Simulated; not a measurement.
# Cl2HSb: comparison of dispersion corrections in Python

The task is a comparison of dispersion corrections, for Cl2HSb.

Computed with the Python package of the program. The levels of theory stand in the script.

## Step 1: Starting point

Bond lengths: Cl1–Sb2 2.360 Å, Sb2–Cl3 2.380 Å, Sb2–H4 1.792 Å. Angles: Cl1–Sb2–Cl3 90.0°, Cl1–Sb2–H4 94.4°, Cl3–Sb2–H4 91.0°.

The script holds or builds the structure itself.

## Step 2: The code

File cl2hsb_disp.py:

```python
"""Dispersion corrections for Cl2HSb."""

import dft as az
from ase import Atoms

BASIS_SET = "def2-SVP"

atoms = Atoms(["Cl", "Sb", "Cl", "H"], positions=[
    [-1.9265, -0.0998, 0.1583],
    [0.1856, -0.2383, -0.8846],
    [1.1131, -1.1385, 1.1137],
    [0.6833, 1.4163, -0.4077],
])
geometry = az.Crystal.molecule_from_ase(atoms)

base = geometry.calculation().basis(gaussian=BASIS_SET)
for name in ["pbe", "blyp"]:
    for correction in ("d3bj", "d4"):
        r = base.functional(name, dispersion=correction).run(threads=1).report
        print(f"{name:8s} {correction:5s} total {r['free_energy_ev']:.5f} eV, of which dispersion {1000 * r['dispersion']['energy']['ev']:.2f} meV")
```

## Step 3: What the engine is handed

The package turns the script's settings into the engine's input (first run):

```yaml
crystal:
  periodic: [false, false, false]
  atoms:
    - { symbol: Cl, position_ang: [-1.9265, -0.0998, 0.1583] }
    - { symbol: Sb, position_ang: [0.1856, -0.2383, -0.8846] }
    - { symbol: Cl, position_ang: [1.1131, -1.1385, 1.1137] }
    - { symbol: H, position_ang: [0.6833, 1.4163, -0.4077] }
basis:
  gaussian:
    orbitals: def2-SVP
hamiltonian:
  xc: pbe
  dispersion: d3bj
```

## Step 4: Running it

Run with:

```bash
$ python cl2hsb_disp.py
```

The program printed:

```text
pbe      d3bj  total -31582.58639 eV, of which dispersion -119.03 meV
pbe      d4    total -31582.59590 eV, of which dispersion -128.55 meV
blyp     d3bj  total -31591.48170 eV, of which dispersion -289.59 meV
blyp     d4    total -31591.46791 eV, of which dispersion -275.79 meV
```

Run time: 5.4 s. Hardware: 1 thread of Arm Neoverse V1, shared host; peak memory 0.18 GiB.

## Step 5: What changed from run to run

The engine's inputs for the other runs:

Run 2, against run 1:

```diff
@@ -13 +13 @@
-  dispersion: d3bj
+  dispersion: d4
```

Run 3, against run 1:

```diff
@@ -12 +12 @@
-  xc: pbe
+  xc: blyp
```

Run 4, against run 1:

```diff
@@ -12,2 +12,2 @@
-  xc: pbe
-  dispersion: d3bj
+  xc: blyp
+  dispersion: d4
```

## Step 6: Run by run

The 4 runs, in the order started:

```
run  functional  dispersion  energy (eV)  SCF cycles  CPU time (s)
  1         pbe        d3bj  -31582.5864          16           1.2
  2         pbe          d4  -31582.5959          16           1.2
  3        blyp        d3bj  -31591.4817          16           1.2
  4        blyp          d4  -31591.4679          16           1.2
```

Totals under unlike functionals or potentials can't be compared directly.

## Step 7: Results

| quantity | value |
| --- | --- |
| dispersion energy | -289.59 to -119.03 meV |
| runs compared | 4 |

In words: The dispersion term depends on the functional it is damped for, so it isn't a property of the molecule alone. All 4 runs converged. The geometry is a force-field or estimated start, not a minimum of this method, and the basis set is short of its limit. D4 holds the three-body term, and d3bj doesn't. def2 sets replace the cores of elements past krypton by effective core potentials.
